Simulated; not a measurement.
**CO on a two-dimensional sheet of MoS₂ of the 1T type: a probe moved over the surface at fixed height**

A grid of calculations on CO on a two-dimensional sheet of MoS₂ of the 1T type (3 atoms of substrate and one adsorbate in a 1 × 1 cell), to see where the energy is lowest and how it rises around there.

Computed with an electronic-structure code (DFT PBE+D3(BJ), scalar-relativistic, plane waves, PAW, unless a step's input says otherwise).

5 further runs of the same task are left out: 1 that didn't finish, 4 set aside as unsound or not needed.

### Step 1. The structure to begin with

Symmetry: P-3m1, No. 164, trigonal system. Conventional cell: a = 3.135 Å, b = 3.135 Å, c = 32.000 Å, α = 90.00°, β = 90.00°, γ = 120.00°. Around Mo (site symmetry -3m) lie 6 S at 2.42 Å. S (site symmetry 3m) is surrounded by 3 Mo at 2.42 Å.

Structure file:

```cif
data_structure
_symmetry_space_group_name_H-M 'P-3m1'
_symmetry_Int_Tables_number 164
_cell_length_a 3.1348
_cell_length_b 3.1348
_cell_length_c 32.0000
_cell_angle_alpha 90.000
_cell_angle_beta 90.000
_cell_angle_gamma 120.000
_cell_volume 272.34
loop_
_atom_site_label
_atom_site_type_symbol
_atom_site_symmetry_multiplicity
_atom_site_Wyckoff_symbol
_atom_site_fract_x
_atom_site_fract_y
_atom_site_fract_z
_atom_site_occupancy
Mo1 Mo 1 b 0.00000 0.00000 0.50000 1
S1 S 2 d 0.33333 0.66667 0.55030 1
```

This sheet was relaxed beforehand with the same method; its gap on the mesh is none (metal).

### Step 2. The clean substrate in the cell of the map

A dipole layer in the vacuum cancels the field that periodic copies would set up if the slab's two faces differ.

Input file input.yaml:

```yaml
crystal:
  lattice:
    - [3.1348192647, 0.0, 0.0]
    - [-1.5674096324, 2.7148331195, 0.0]
    - [0.0, 0.0, 21.7689729337]
  atoms:
    - { symbol: Mo, position: [0.0, 0.0, 0.2576826424] }
    - { symbol: S, position: [0.3333333333, 0.6666666667, 0.3316175253] }
    - { symbol: S, position: [0.6666666667, 0.3333333333, 0.1837477594] }
basis:
  ecutwfc: 420
kpoints:
  mp_grid: { grid: [9, 9, 1] }
hamiltonian:
  xc: pbe
  pseudopotentials: { kind: paw, paw: { folder: soft_1 } }
  dispersion: d3bj
scf:
  occupations: { method: gaussian, width: 0.1 }
output:
  forces: true
  eigenvalues: true
efield:
  axis: 3
  dipole_correction: true
  ramp_width: 0.04
```

The run is started by

```bash
> dft run input.yaml --threads 1 --pin off --max-ram 3072MiB --backend cpu --events-out ev --progress --plain --runs-dir out
```

Log, shortened:

```text
[...]
SCF converged after 8 iterations
Free energy (F): -6762.967346 eV
[...]
E sigma→0 (E₀):  -6762.965057 eV
Entropy (-TS):   -0.004578 eV (-1.526 meV/atom)
Fermi energy:    -0.466797 eV
Dipole field:    D = 0.000017 V/Å  (p = 0.000018 e·Å, saw-weighted, corrected)
Work function:   Φ+ = 5.1510 eV   Φ− = 5.1514 eV
Levels:          The Fermi level and band energies are counted from a zero that moves with the ramp; work functions are not
[...]
--- Forces (eV/Å), atoms counted from 1 ---
  atom   1  Mo    -0.00000000     0.00000000    -0.00001182
  atom   2  S      0.00000000    -0.00000000    -0.02892174
  atom   3  S     -0.00000000     0.00000000     0.02885374
[...]
--- Band table (eV; the first three rows and the last of 12) ---
  k-point 0: bands = ["-62.1586", "-36.2312", "-36.0936", "-36.0936", "-15.3706", "-14.2558", "-6.8821", "-4.0958", "-4.0958", "-3.5204", "-1.5383", "-1.2386", "-1.2386", "-0.4424", "-0.4424", "2.8351", "2.8351"]
[...]
```

Wall time 3.9 s (1 thread of Arm Neoverse V1, shared host); peak memory 0.34 GiB.

From the log: work function 5.15 eV.

### Step 3. A further run, with the input changed

input.yaml: that of step 2 with these lines changed.

```diff
@@ -18,3 +18,4 @@
 scf:
-  occupations: { method: gaussian, width: 0.1 }
+  occupations: { method: fixed }
+  max_iter: 50
 output:
```

The run is started by

```bash
> dft run input.yaml --threads 1 --pin off --max-ram 3072MiB --backend cpu --events-out ev --progress --plain --runs-dir out
```

Log:

```text
Warning: RAYON_NUM_THREADS=1 ignored (pool sized by the plan → 1); use --threads N
Engine: dft, aarch64-unknown-linux-gnu
Pseudopotentials: kind: paw
Pseudopotential: Mo, paw, valence charge 14, recommended cutoff 420 eV (normal), <dir>
Pseudopotential: S, paw, valence charge 6, recommended cutoff 420 eV (normal), <dir>
Functional definition: PBE
  parameter kappa = 0.804
  parameter beta = 0.06672455060314922
  exchange = pbe_x(kappa = kappa, mu = beta*pi^2/3)
  correlation = pbe_c(beta = beta)
Crystal: 3 atoms, lattice volume = 185.265 Å³
Basis set: ecut = 420 eV, 3613 PW (Γ), exchange–correlation on 48×48×300 points (8 copies of the dense FFT grid, shifted against one another)
Bands: 17, of which v1, the nominal top of the filled ones, is band 13 counted from 1 (12 counted from 0)
Symmetry: 6 space group operations
k-points: 12 of 81 (time reversal used)
Non-local potential: Mo, projectors of the file, l = 0: 3, l = 1: 2, l = 2: 2, l = 3: 1
Non-local potential: S, projectors of the file, l = 0: 2, l = 1: 2, l = 2: 1
PAW form: soft (Blöchl's): semilocal exchange-correlation on the pseudo side does not see the compensation charge
PAW one-centre angular grid: Mo, 590 points (default); XC on 64 Gauss nodes
PAW one-centre angular grid: S, 110 points (default); XC on 64 Gauss nodes
Initial density: superposition of atomic densities (neutral atoms: chi_scale 0, normalization atom)
Initial wavefunctions: pseudopotential atomic-orbital guess
Functional: x = pbe(κ = 0.804, μ = 0.2195149727645171), c = pbe(β = 0.06672455060314922)
SCF iter   1: F=—  HF=-6764.436239 eV  |F-HF|=—  |Δ(HF+E_count)|=         —  Δρ=4.87e-2  dr2=7.45e0  ethr=3.10e-3  p=0.000 e·Å  D=2.45e-7 V/Å  ΔV_dip=-0.00 eV  dr2_dipole=1.98e-5  V_vac-E_F(+/−)=4.76/4.76 eV  ⟨swp⟩=6.0  Hψ=1221  notcnv=0  defer=22
efield: sawtooth ramp at fractional position 0.7377 (placed from the atoms, in the widest stretch of the axis that holds none; the zero of the levels goes with the place), width 0.0400; the density the first Hamiltonian is built on has a dipole p = 0.000 e·Å; the dipole correction subtracts the counter field D = 2.45e-7 V/Å, which shifts the + side's vacuum level by -0.00 eV against the − side's; the planar-averaged density in the ramp window peaks in size at 1.5e-6 e/Å³
preconditioner: auto → none  [insulator: Δε(μ)=0.000 eV  Ē_g=8.716 eV  n_scr=12 (ndim 8)  ℏωp=11.6 eV  f_vac=0.674  ε∞_Penn≈2.8]
SCF iter   2: F=—  HF=-6768.035644 eV  |F-HF|=—  |Δ(HF+E_count)|=    3.60e0  Δρ=9.00e-2  dr2=4.65e1  ethr=3.10e-3  p=0.003 e·Å  D=3.11e-3 V/Å  ΔV_dip=-0.07 eV  dr2_dipole=1.13e-3  V_vac-E_F(+/−)=8.13/8.20 eV  ⟨swp⟩=4.8  Hψ=714  notcnv=0  defer=24  κ⁻¹=1.0e0(r=1)
density mixer auto → broyden: gapped, with few screened modes (density of states about μ 1.35 of a free-electron gas's, 12 screened modes)
SCF iter   3: F=—  HF=-6763.062817 eV  |F-HF|=—  |Δ(HF+E_count)|=    4.97e0  Δρ=1.45e-2  dr2=8.97e-1  ethr=3.10e-3  p=-0.003 e·Å  D=-3.33e-3 V/Å  ΔV_dip=0.07 eV  dr2_dipole=1.46e-3  V_vac-E_F(+/−)=4.11/4.04 eV  ⟨swp⟩=4.8  Hψ=684  notcnv=0  defer=24  κ⁻¹=5.2e-3(r=2)
SCF iter   4: F=—  HF=-6762.955629 eV  |F-HF|=—  |Δ(HF+E_count)|=   1.07e-1  Δρ=5.96e-3  dr2=1.42e-1  ethr=3.10e-3  p=0.018 e·Å  D=1.72e-2 V/Å  ΔV_dip=-0.37 eV  dr2_dipole=2.42e-2  V_vac-E_F(+/−)=4.51/4.88 eV  ⟨swp⟩=1.9  Hψ=322  notcnv=0  defer=24  κ⁻¹=1.2e-3(r=3)
SCF iter   5: F=—  HF=-6762.959197 eV  |F-HF|=—  |Δ(HF+E_count)|=   3.57e-3  Δρ=4.87e-3  dr2=1.81e-1  ethr=5.48e-4  p=-0.022 e·Å  D=-2.14e-2 V/Å  ΔV_dip=0.47 eV  dr2_dipole=3.98e-2  V_vac-E_F(+/−)=4.95/4.48 eV  ⟨swp⟩=3.2  Hψ=308  notcnv=0  defer=24  κ⁻¹=1.5e-4(r=4)
SCF iter   6: F=—  HF=-6762.941969 eV  |F-HF|=—  |Δ(HF+E_count)|=   1.72e-2  Δρ=1.77e-3  dr2=1.24e-2  ethr=5.48e-4  p=0.000 e·Å  D=1.73e-5 V/Å  ΔV_dip=-0.00 eV  dr2_dipole=9.19e-5  V_vac-E_F(+/−)=4.69/4.69 eV  ⟨swp⟩=2.2  Hψ=272  notcnv=0  defer=24  κ⁻¹=1.0e-5(r=5)
SCF iter   7: F=—  HF=-6762.940427 eV  |F-HF|=—  |Δ(HF+E_count)|=   1.54e-3  Δρ=6.41e-4  dr2=1.73e-3  ethr=4.76e-5  p=0.001 e·Å  D=9.19e-4 V/Å  ΔV_dip=-0.02 eV  dr2_dipole=2.10e-4  V_vac-E_F(+/−)=4.65/4.67 eV  ⟨swp⟩=2.2  Hψ=286  notcnv=0  defer=24  κ⁻¹=1.8e-6(r=6)
SCF iter   8: F=—  HF=-6762.940267 eV  |F-HF|=—  |Δ(HF+E_count)|=   1.60e-4  Δρ=3.68e-4  dr2=5.74e-4  ethr=6.67e-6  p=-0.000 e·Å  D=-1.11e-4 V/Å  ΔV_dip=0.00 eV  dr2_dipole=9.71e-5  V_vac-E_F(+/−)=4.65/4.64 eV  ⟨swp⟩=2.2  Hψ=285  notcnv=0  defer=24  κ⁻¹=4.4e-7(r=7)
SCF iter   9: F=—  HF=-6762.940267 eV  |F-HF|=—  |Δ(HF+E_count)|=   3.76e-7  Δρ=2.80e-4  dr2=4.30e-4  ethr=2.21e-6  p=-0.000 e·Å  D=-8.19e-5 V/Å  ΔV_dip=0.00 eV  dr2_dipole=7.46e-5  V_vac-E_F(+/−)=4.64/4.64 eV  ⟨swp⟩=2.4  Hψ=337  notcnv=0  defer=24  κ⁻¹=8.5e-8(r=8)
SCF iter  10: F=—  HF=-6762.940261 eV  |F-HF|=—  |Δ(HF+E_count)|=   6.28e-6  Δρ=2.50e-4  dr2=4.26e-4  ethr=1.65e-6  p=-0.000 e·Å  D=-8.56e-5 V/Å  ΔV_dip=0.00 eV  dr2_dipole=8.45e-5  V_vac-E_F(+/−)=4.64/4.64 eV  ⟨swp⟩=1.0  Hψ=204  notcnv=0  defer=17  κ⁻¹=1.8e-8(r=8)
[... 30 lines left out ...]
SCF iter  41: F=—  HF=-6762.940196 eV  |F-HF|=—  |Δ(HF+E_count)|=   8.36e-7  Δρ=2.34e-4  dr2=3.70e-4  ethr=6.12e-9  p=0.000 e·Å  D=1.27e-5 V/Å  ΔV_dip=-0.00 eV  dr2_dipole=7.32e-5  V_vac-E_F(+/−)=4.64/4.64 eV  ⟨swp⟩=1.1  Hψ=205  notcnv=0  defer=15  κ⁻¹=8.5e-11(r=8)
SCF iter  42: F=—  HF=-6762.940196 eV  |F-HF|=—  |Δ(HF+E_count)|=   2.13e-7  Δρ=2.34e-4  dr2=3.72e-4  ethr=6.12e-9  p=0.000 e·Å  D=1.48e-5 V/Å  ΔV_dip=-0.00 eV  dr2_dipole=7.37e-5  V_vac-E_F(+/−)=4.64/4.64 eV  ⟨swp⟩=1.1  Hψ=205  notcnv=0  defer=15  κ⁻¹=9.4e-11(r=8)
SCF iter  43: F=—  HF=-6762.940196 eV  |F-HF|=—  |Δ(HF+E_count)|=   1.60e-7  Δρ=2.35e-4  dr2=3.74e-4  ethr=6.12e-9  p=0.000 e·Å  D=1.64e-5 V/Å  ΔV_dip=-0.00 eV  dr2_dipole=7.40e-5  V_vac-E_F(+/−)=4.64/4.64 eV  ⟨swp⟩=1.1  Hψ=214  notcnv=0  defer=15  κ⁻¹=8.7e-11(r=8)
SCF iter  44: F=—  HF=-6762.940196 eV  |F-HF|=—  |Δ(HF+E_count)|=   1.30e-7  Δρ=2.35e-4  dr2=3.73e-4  ethr=6.12e-9  p=0.000 e·Å  D=1.50e-5 V/Å  ΔV_dip=-0.00 eV  dr2_dipole=7.39e-5  V_vac-E_F(+/−)=4.64/4.64 eV  ⟨swp⟩=1.1  Hψ=205  notcnv=0  defer=15  κ⁻¹=4.9e-11(r=8)
SCF iter  45: F=—  HF=-6762.940196 eV  |F-HF|=—  |Δ(HF+E_count)|=   3.16e-7  Δρ=2.34e-4  dr2=3.70e-4  ethr=6.12e-9  p=0.000 e·Å  D=1.18e-5 V/Å  ΔV_dip=-0.00 eV  dr2_dipole=7.34e-5  V_vac-E_F(+/−)=4.64/4.64 eV  ⟨swp⟩=1.0  Hψ=204  notcnv=0  defer=15  κ⁻¹=1.4e-11(r=8)
SCF iter  46: F=—  HF=-6762.940195 eV  |F-HF|=—  |Δ(HF+E_count)|=   9.87e-8  Δρ=2.34e-4  dr2=3.69e-4  ethr=6.12e-9  p=0.000 e·Å  D=1.08e-5 V/Å  ΔV_dip=-0.00 eV  dr2_dipole=7.32e-5  V_vac-E_F(+/−)=4.64/4.64 eV  ⟨swp⟩=1.0  Hψ=204  notcnv=0  defer=15  κ⁻¹=3.8e-11(r=8)
SCF iter  47: F=—  HF=-6762.940195 eV  |F-HF|=—  |Δ(HF+E_count)|=   1.13e-7  Δρ=2.33e-4  dr2=3.68e-4  ethr=6.12e-9  p=0.000 e·Å  D=9.68e-6 V/Å  ΔV_dip=-0.00 eV  dr2_dipole=7.30e-5  V_vac-E_F(+/−)=4.64/4.64 eV  ⟨swp⟩=1.0  Hψ=204  notcnv=0  defer=15  κ⁻¹=1.7e-11(r=8)
SCF iter  48: F=—  HF=-6762.940195 eV  |F-HF|=—  |Δ(HF+E_count)|=   3.46e-8  Δρ=2.33e-4  dr2=3.68e-4  ethr=6.12e-9  p=0.000 e·Å  D=9.36e-6 V/Å  ΔV_dip=-0.00 eV  dr2_dipole=7.29e-5  V_vac-E_F(+/−)=4.64/4.64 eV  ⟨swp⟩=5.1  Hψ=802  notcnv=0  κ⁻¹=5.0e-7(r=8)
SCF iter  49: F=—  HF=-6762.940320 eV  |F-HF|=—  |Δ(HF+E_count)|=   1.24e-4  Δρ=4.65e-4  dr2=1.49e-3  ethr=6.12e-9  p=-0.001 e·Å  D=-8.39e-4 V/Å  ΔV_dip=0.02 eV  dr2_dipole=2.99e-4  V_vac-E_F(+/−)=4.65/4.64 eV  ⟨swp⟩=4.8  Hψ=1093  notcnv=0  κ⁻¹=1.3e-11(r=8)
SCF iter  50: F=—  HF=-6762.940238 eV  |F-HF|=—  |Δ(HF+E_count)|=   8.14e-5  Δρ=3.31e-4  dr2=7.55e-4  ethr=6.12e-9  p=-0.000 e·Å  D=-3.66e-4 V/Å  ΔV_dip=0.01 eV  dr2_dipole=1.51e-4  V_vac-E_F(+/−)=4.65/4.64 eV  ⟨swp⟩=4.0  Hψ=968  notcnv=0  κ⁻¹=1.3e-11(r=8)
Error: did not converge after 50 iterations: dr2 = 7.55e-4 (threshold 1.00e-7), under the density mixer `broyden`, the choice of which `scf.mixing.algorithm: auto` left to the run (type `scf.mixing.algorithm: broyden` to keep it); at k-index 11, counted from 0 in this SCF's own list of k-points, the highest band that the last eigensolve's fill by count filled, 0.040877 eV, and the lowest that it left empty, 0.042320 eV, lay 1.444e-3 eV apart, the closest at any k-point: where those lie closer than the levels still move from one iteration to the next, and no symmetry of the run holds them equal, such a fill need not settle, and opposed starting moments at zero total moment, or else a narrow smearing, may settle it (`scf.occupations.method`, Limitations, in the input reference); raise `scf.max_iter`, which need not help a stalled SCF, or adjust the mixing (`scf.mixing`) or, under a smearing, its width (`scf.occupations.width`, in either direction: another width is another result); this SCF holds its density and magnetisation to the symmetry operations that it keeps, and cannot end on a state that breaks one of them: if the state sought breaks one, re-run with `crystal.symmetry.detect: false`, without `crystal.symmetry.time_reversal: true`, on a non-collinear deck whose state breaks time reversal, with `crystal.symmetry.time_reversal: false` beside it (there exact exchange or a DFT+U term alone can polarise the run; a magnetic state wants starting moments), where the deck allows it (that run may end on another state, and need not converge either); dr2 rose on two iterations running: first take a smaller step (the input reference at `scf.mixing.beta` says which key acts on this run); if it still does not converge, try `scf.mixing.restart: {on_increase: {damp_beta: false}}`, which clears the mixer's history after two rises (`auto`, the default, and `never` keep it); at another step of the mixing, smaller or larger, or under a restart policy an SCF can converge to a state of higher free energy: the input reference at `scf.mixing.restart` says how to compare two converged runs; this run sums exchange and correlation on more points than the dense box has (`basis.xc_grid`), where a deck that converges on the dense box may not converge: try another level (where the key is left out runs that use forces, runs that use the stress, dielectric runs by a finite field, finite-displacement phonons, runs of phonons.displacement_patterns under a GGA or a meta-GGA, phonons by method: dfpt, dielectric runs by the response, runs on support functions, runs on PAW files under a meta-GGA or a hybrid on one, runs at kind: all_electron or under a hybrid on a GGA, runs under a text's formulas of a gradient, and runs on PAW files that evaluate rPW86 or Becke's exchange or LYP's correlation can take a finer level, which can go by the root key accuracy; a number is taken as typed), or, where it is served, `1`, the dense box, on which forces and the stress change with where the atoms sit on the grid; a lower level also moves a field's Born charges, by the response (dielectric, § Limitations, in the input reference) or by a finite field; under a meta-GGA, try another mixer (`scf.mixing.algorithm: anderson`); mind that the stability of the state on which such a run converges can go unchecked at the default of `scf.lower_state_search`; see `basis.xc_grid`, Limitations — the other mixer that `auto` picks from is left to try (`scf.mixing.algorithm: msr1`); it can need more iterations, either can converge an SCF that the other leaves open, and the two can end on different states; the input reference at `scf.mixing.algorithm` says more, and from which start to try it
```

Run time: 12 s. Hardware: 1 thread of Arm Neoverse V1, shared host; peak memory 0.31 GiB.

Convergence of the two runs. The quantity is the density residual dr2, in eV.

| cycle | this run | step 2 |
| --- | --- | --- |
| 1 | 7.45 | 7.48 |
| 5 | 0.181 | 1.0e-4 |
| 10 | 4.3e-4 | - |
| 14 | 3.7e-4 | - |
| 19 | 3.7e-4 | - |
| 23 | 3.6e-4 | - |
| 28 | 4.4e-4 | - |
| 32 | 3.6e-4 | - |
| 37 | 3.6e-4 | - |
| 41 | 3.7e-4 | - |
| 46 | 3.7e-4 | - |
| 50 | 7.6e-4 | - |

### Step 4. What went wrong

No self-consistency after 50 cycles. The density residual dr2 goes down and up again; it began at 7.45, its best value was 1.6e-6 and its last 7.6e-4 eV (threshold 1.0e-7). Its numbers are not properties of the system.

Look at the input: scf.occupations.method is fixed; scf.occupations.width is missing. Fixed occupations fill the same number of bands at every k-point, which holds only for a system with a gap.

Fix: set scf.occupations.method to gaussian and scf.occupations.width to 0.1.

### Step 5. Setting up the map

Atoms count from 1 in the order of the input.

CO (O end down) is moved over the surface cell at a fixed height above a rigid substrate; the origin of the map has the adsorbate above S2; the height is held at 2.90 Å.

First coordinate, position of O4 along the first surface vector, from above S2: 6 values from 0.000 to 0.833, periodic. Second coordinate, position of O4 along the second surface vector, from above S2: 6 values from 0.000 to 0.833, periodic.

Nothing else is relaxed. Points are written as (first, second).

The two vectors of the plane (Å): (3.135, 0.000, 0.000); (-1.567, 2.715, 0.000).

Below, 8 of the grid's runs; all are launched alike.

[end of part 1 of 3]
